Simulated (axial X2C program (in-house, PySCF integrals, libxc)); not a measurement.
**All-electron X2C curves of TcS⁺**

What are the state, bond length, wavenumber and bond energy of TcS⁺, and what does spin–orbit coupling change?

Computed with an in-house X2C program for linear molecules on PySCF integrals. Level: all-electron X2C, Tc dyall-cv3z, S dyall-av3z.

All values are calculated.

## 1. The job

File task.json:

```json
{"zs": [43, 16], "q": 1, "bas": ["dyall-cv3z", "dyall-av3z"], "levels": ["PBE0", "HF", "M06"], "cc": true, "r0": 2.14, "thr": -2.0, "nmax": 90, "npts": 10, "nst": 2, "ntry": 6}
```

Keys: zs atomic numbers; q charge; bas basis sets; levels methods (HF also brings MP2); cc coupled cluster on or off; r0 starting distance in Å; thr threshold in hartree for freezing inner shells (an s shell follows its p shell); nmax most natural virtual spinors; npts points asked for on the curve; nst determinants followed; ntry starts of the search.

Launch:

```bash
> python so2c.py task.json out
```

Spin-free means the one-electron spin-free X2C Hamiltonian; two-component (2c) means X2C with spin–orbit coupling and atomic mean-field two-electron Coulomb and Gaunt terms. Basis: Tc dyall-cv3z contracted to [12s12p8d5f3g], S dyall-av3z contracted to [9s8p3d2f]; Gaussian nuclei, density fitting. Masses: Tc 98.907 u, S 31.972 u.

Notation: σ, π±, δ± give the projection m of an orbital's angular momentum (0, ±1, ±2), α and β its spin, Λ and M_S the sums; ω is the projection of a spinor's total angular momentum and Ω the sum. Logs are in hartree.

The results follow Hamiltonian by Hamiltonian and level by level.

## 2. Which state to follow

Determinants are compared with PBE0 at 2.140 Å.

Spin-free determinants:

```json
{"ΔE (eV)": "0.00", "state": "M_S = 2, Λ = 1", "open shells": "beyond closed shells: σα, π+α, δ+α, δ-α"}
{"ΔE (eV)": "0.62", "state": "M_S = 2, Λ = 0", "open shells": "beyond closed shells: π+α, π-α, δ+α, δ-α"}
{"ΔE (eV)": "0.76", "state": "M_S = 1, Λ = 1", "open shells": "beyond closed shells: σα, π+β, δ+α, δ-α"}
{"ΔE (eV)": "1.00", "state": "M_S = 1, Λ = 2", "open shells": "beyond closed shells: σα, δ+α, δ+β, δ-α"}
{"ΔE (eV)": "1.01", "state": "M_S = 3, Λ = 1", "open shells": "beyond closed shells: σα, 2 × π+α, π+β, 2 × π-α, δ+α, δ-α"}
{"ΔE (eV)": "1.22", "state": "M_S = 1, Λ = 0", "open shells": "beyond closed shells: δ+α, δ-α"}
{"ΔE (eV)": "1.30", "state": "M_S = 1, Λ = 3", "open shells": "beyond closed shells: π+α, δ+α, δ+β, δ-α"}
```

Two-component determinants:

```csv
ΔE (eV),state,open shells
0.00,Ω = 1,"excess of +ω over −ω: ω = -3/2, ω = 5/2"
0.08,Ω = 3,"excess of +ω over −ω: ω = 1/2, ω = 5/2"
0.64,Ω = 2,"excess of +ω over −ω: ω = -1/2, ω = 5/2"
0.76,Ω = 2,"excess of +ω over −ω: 2 × ω = 1/2, ω = -3/2, ω = 5/2"
0.86,Ω = 0,"excess of +ω over −ω: ω = -1/2, 2 × ω = 3/2, ω = -5/2"
1.02,Ω = 4,"excess of +ω over −ω: ω = 3/2, ω = 5/2"
1.13,Ω = 1,"excess of +ω over −ω: ω = -1/2, ω = 3/2"
```

## 3. PBE0, spin-free

State followed: M_S = 2, Λ = 1 (beyond closed shells: σα, π+α, δ+α, δ-α). The scan is laid around 2.109 Å, a first estimate of the minimum, and this SCF restarts from the orbitals of the search.

Output at 2.109 Å:

```text
spin-free X2C-1e  PBE0
basis functions 212  fitting functions 988  grid points 5080
iter        total energy     max residual
   1      -4679.491280330     2.35e+01
   2      -4680.956962452     2.08e+01
   3      -4681.702983045     1.72e+01
   4      -4683.054686612     1.10e+01
   5      -4683.577410021     7.25e+00
   6      -4683.838974450     3.14e+00
   7      -4683.896777854     8.19e-01
   8      -4683.926745319     7.43e-01
   9      -4683.940621357     4.35e-01
  10      -4683.945877790     3.69e-01
  11      -4683.948970134     1.77e-01
  12      -4683.951435347     7.17e-02
  13      -4683.952241077     1.09e-01
  14      -4683.952605583     7.10e-02
  15      -4683.952730540     2.45e-02
  16      -4683.952757501     1.67e-02
  17      -4683.952766744     8.23e-03
  18      -4683.952770242     2.15e-03
  19      -4683.952771664     1.30e-03
  20      -4683.952772142     2.16e-03
  21      -4683.952772284     5.36e-04
  22      -4683.952772335     6.74e-04
  23      -4683.952772351     2.50e-04
  24      -4683.952772356     1.93e-04
  25      -4683.952772357     7.75e-05
  26      -4683.952772358     2.74e-05
  27      -4683.952772358     1.42e-05
converged
one-electron -6788.63250477  Coulomb 2086.91942472  exact exchange -38.08915407  xc functional -116.77923482  nuclear repulsion 172.62869659
```

Along the bond, energies from the lowest point:

| R (Å) | E (eV) | μ (D) | HOMO (eV) | LUMO (eV) | iterations |
| --- | --- | --- | --- | --- | --- |
| 1.982 | 0.1547 | -2.43 | -12.60 | -10.37 | 36 |
| 2.046 | 0.0296 | -2.62 | -12.64 | -10.40 | 36 |
| 2.109 | 0.0000 | -2.80 | -12.65 | -10.38 | 27 |
| 2.183 | 0.0472 | -3.02 | -12.62 | -10.31 | 38 |
| 2.257 | 0.1550 | -3.23 | -12.57 | -10.20 | 39 |
| 2.352 | 0.3535 | -3.49 | -12.46 | -10.03 | 38 |

Dipoles are positive if S is the positive end and refer to the centre of mass.

Outer orbitals at the reference distance:

```
symmetry  occupied  ε (eV)             atomic character
      σβ       yes  -25.44   69% S s, 12% Tc d, 9% Tc p
      σα       yes  -25.05   68% S s, 14% Tc d, 9% Tc p
      σα       yes  -16.55    56% Tc d, 34% S p, 6% S s
     π+α       yes  -16.42            76% Tc d, 20% S p
     π-α       yes  -15.93    79% Tc d, 16% S p, 2% S d
     δ+α       yes  -15.73                     99% Tc d
     δ-α       yes  -15.70                     99% Tc d
      σβ       yes  -15.40    64% S p, 25% Tc d, 5% S s
     π-β       yes  -14.59   62% S p, 29% Tc d, 4% Tc f
     π+β       yes  -14.59   62% S p, 29% Tc d, 4% Tc f
      σα       yes  -13.28  41% S p, 33% Tc s, 22% Tc d
     π+α       yes  -12.65   62% S p, 22% Tc d, 8% Tc p
     π-α        no  -10.38  63% S p, 19% Tc d, 11% Tc p
     δ-β        no   -8.97                     98% Tc d
     δ+β        no   -8.97                     98% Tc d
     π+β        no   -8.91   67% Tc d, 20% S p, 4% Tc p
```

PBE0 fields in the half plane through the axis: z from -2.4 to 4.5 Å across, distance from the axis 0.15 to 2.25 Å upwards; Tc lies at z = 0 and S at z = 2.109 Å; the ELF is damped to zero where the density is low.

log10 density (e/bohr³). Ten even steps from '0' (-5.08 ) to '9' (1.69 ):
```
001122222222222222211100
011222333333333333222110
012233344444444443332210
112334444444444444433211
122344555555555555443221
123345666665556665544321
123445677766666666554322
123456789876667976554322
```

ELF. Ten even steps from '0' (0.00 ) to '9' (0.91 ):
```
000000011110000000000000
000001122221111221100000
000011222222334444310000
000012333323566777642000
000012344323688899864100
000012577633788899986200
000014774763781119997410
000015826274745764997410
```

Re = 2.102 Å, ωe = 437 cm⁻¹, Be = 0.1579 cm⁻¹, De = 3.08 eV, μ = -2.78 D.

## 4. HF, spin-free

The SCF at the reference distance of 2.109 Å:

```text
spin-free X2C-1e  HF
basis functions 212  fitting functions 988  grid points 5080
iter        total energy     max residual
   1      -4681.440999748     4.30e-01
   2      -4681.480888143     4.26e-02
   3      -4681.493111190     1.49e-01
   4      -4681.498727993     6.53e-02
   5      -4681.500246604     9.50e-03
   6      -4681.500416957     6.85e-03
   7      -4681.500472170     9.38e-04
   8      -4681.500484380     8.88e-04
   9      -4681.500488756     7.55e-04
  10      -4681.500489399     1.36e-04
  11      -4681.500489539     7.48e-05
  12      -4681.500489574     6.84e-05
  13      -4681.500489584     1.21e-05
  14      -4681.500489586     8.58e-06
  15      -4681.500489586     4.78e-06
  16      -4681.500489586     9.28e-07
converged
one-electron -6787.43696159  Coulomb 2085.87535357  exact exchange -152.56757816  xc functional 0.00000000  nuclear repulsion 172.62869659
```

No constants are quoted: the lowest point is the long end of the scan.

## 5. M06, spin-free

The SCF at the reference distance of 2.109 Å:

```text
spin-free X2C-1e  M06
basis functions 212  fitting functions 988  grid points 5080
iter        total energy     max residual
   1      -4684.405878558     3.59e-01
   2      -4684.411482441     2.94e-03
   3      -4684.411657193     1.87e-02
   4      -4684.411766227     1.68e-02
   5      -4684.411866629     3.75e-03
   6      -4684.411892350     2.42e-03
   7      -4684.411896828     4.43e-04
   8      -4684.411897718     3.44e-04
   9      -4684.411897829     7.15e-05
  10      -4684.411897840     1.84e-05
  11      -4684.411897841     6.38e-06
converged
one-electron -6789.01886554  Coulomb 2087.32695225  exact exchange -41.13925243  xc functional -114.20942872  nuclear repulsion 172.62869659
```

Re = 2.101 Å, ωe = 440 cm⁻¹, Be = 0.1581 cm⁻¹, De = 3.45 eV, μ = -2.81 D.

## 6. Correlated methods, spin-free

Correlated methods: 12 electrons correlated (frozen shells, counted by type: Tc 4 s, 3 p, 1 d; S 2 s, 1 p), 282 virtual spinors in MP2, 90 natural virtuals in coupled cluster.

Output of the correlated part at 2.109 Å:

```text
correlated 12  virtual 282  natural virtual 90  E(MP2) -0.280939040  MP2 remainder -0.012581871
iter   CCSD correlation   residual
   1     -0.281582076   1.35e-01
   2     -0.289722651   7.40e-02
   3     -0.295399707   4.70e-02
   4     -0.297898712   2.89e-02
   5     -0.299247026   1.53e-02
   6     -0.299665359   7.55e-03
   7     -0.299776161   3.29e-03
   8     -0.299799095   1.27e-03
   9     -0.299782032   5.46e-04
  10     -0.299794497   2.69e-04
  11     -0.299790149   1.36e-04
  12     -0.299793219   7.78e-05
  13     -0.299792338   4.46e-05
  14     -0.299791995   1.99e-05
  15     -0.299791736   9.54e-06
  16     -0.299791514   4.78e-06
  17     -0.299791461   2.25e-06
  18     -0.299791416   1.23e-06
  19     -0.299791374   5.86e-07
  20     -0.299791373   2.42e-07
(T) -0.015970242  T1 0.0722  D1 0.1521  max T2 0.085
```

T1 in the output is the amplitude norm over the root of the electron number; divide by √2 for the Lee–Taylor value.

MP2: No constants are quoted: the reference is strongly spin-contaminated.

CCSD: Re = 2.164 Å, ωe = 384 cm⁻¹, Be = 0.149 cm⁻¹, De = 2.35 eV. T1 at Re = 0.047 (Lee–Taylor, the printed value over √2).

CCSD(T): Re = 2.142 Å, ωe = 398 cm⁻¹, Be = 0.1521 cm⁻¹, De = 2.59 eV. T1 at Re = 0.049 (Lee–Taylor, the printed value over √2).

## 7. A higher determinant, spin-free

State: M_S = 2, Λ = 0 (beyond closed shells: π+α, π-α, δ+α, δ-α).

Output at the reference distance:

```text
spin-free X2C-1e  PBE0
basis functions 212  fitting functions 988  grid points 5080
iter        total energy     max residual
   1      -4679.713640635     2.09e+01
   2      -4681.478350443     1.73e+01
   3      -4683.084009460     8.38e+00
   4      -4683.677231605     3.61e+00
   5      -4683.817836231     1.80e+00
   6      -4683.831411231     1.77e+00
   7      -4683.922803292     4.38e-01
   8      -4683.925137347     4.13e-01
   9      -4683.928544399     1.16e-01
  10      -4683.929694405     8.81e-02
  11      -4683.930413784     1.15e-01
  12      -4683.930625286     6.27e-02
  13      -4683.930753881     4.01e-02
  14      -4683.930789645     1.30e-02
  15      -4683.930807321     6.21e-03
  16      -4683.930816367     6.53e-03
  17      -4683.930824368     3.36e-03
  18      -4683.930828623     1.74e-03
  19      -4683.930831011     1.11e-03
  20      -4683.930831903     1.78e-03
  21      -4683.930832125     1.10e-03
  22      -4683.930832201     3.94e-04
  23      -4683.930832224     1.26e-04
  24      -4683.930832230     6.62e-05
  25      -4683.930832231     4.04e-05
  26      -4683.930832232     9.60e-06
converged
one-electron -6789.94685386  Coulomb 2088.30665899  exact exchange -38.09808131  xc functional -116.82125265  nuclear repulsion 172.62869659
```

| R (Å) | E above the lowest PBE0 point (eV) |
| --- | --- |
| 1.982 | 0.752 |
| 2.046 | 0.611 |
| 2.109 | 0.597 |
| 2.183 | 0.701 |
| 2.257 | 0.895 |
| 2.352 | 1.226 |

Re = 2.085 Å, ωe = 550 cm⁻¹, Be = 0.1606 cm⁻¹, μ = -3.49 D. Te = 0.59 eV.

## 8. The spin-free curves together

Energy (eV) of the followed determinant, spin-free, from each level's lowest point:

| R (Å) | PBE0 | HF | MP2 (spin-contaminated) | CCSD | CCSD(T) | M06 |
| --- | --- | --- | --- | --- | --- | --- |
| 1.982 | 0.155 | 1.134 | 0.293 | 0.292 | 0.233 | 0.155 |
| 2.046 | 0.030 | 0.713 | 0.126 | 0.109 | 0.069 | 0.028 |
| 2.109 | 0.000 | 0.409 | 0.033 | 0.019 | 0.000 | 0.000 |
| 2.183 | 0.047 | 0.177 | 0.000 | 0.000 | 0.003 | 0.049 |
| 2.257 | 0.155 | 0.050 | 0.035 | 0.047 | 0.070 | 0.158 |
| 2.352 | 0.354 | 0.000 | 0.157 | 0.178 | 0.221 | 0.358 |

(Part 1 of 2 ends here.)

Time and hardware: 13 timed runs behind this (inputs of 2 atoms) needed 4.5 to 36 s of wall time each (median 13 s), on one thread of Arm Neoverse V2. The hosts were shared, so the times are rough.
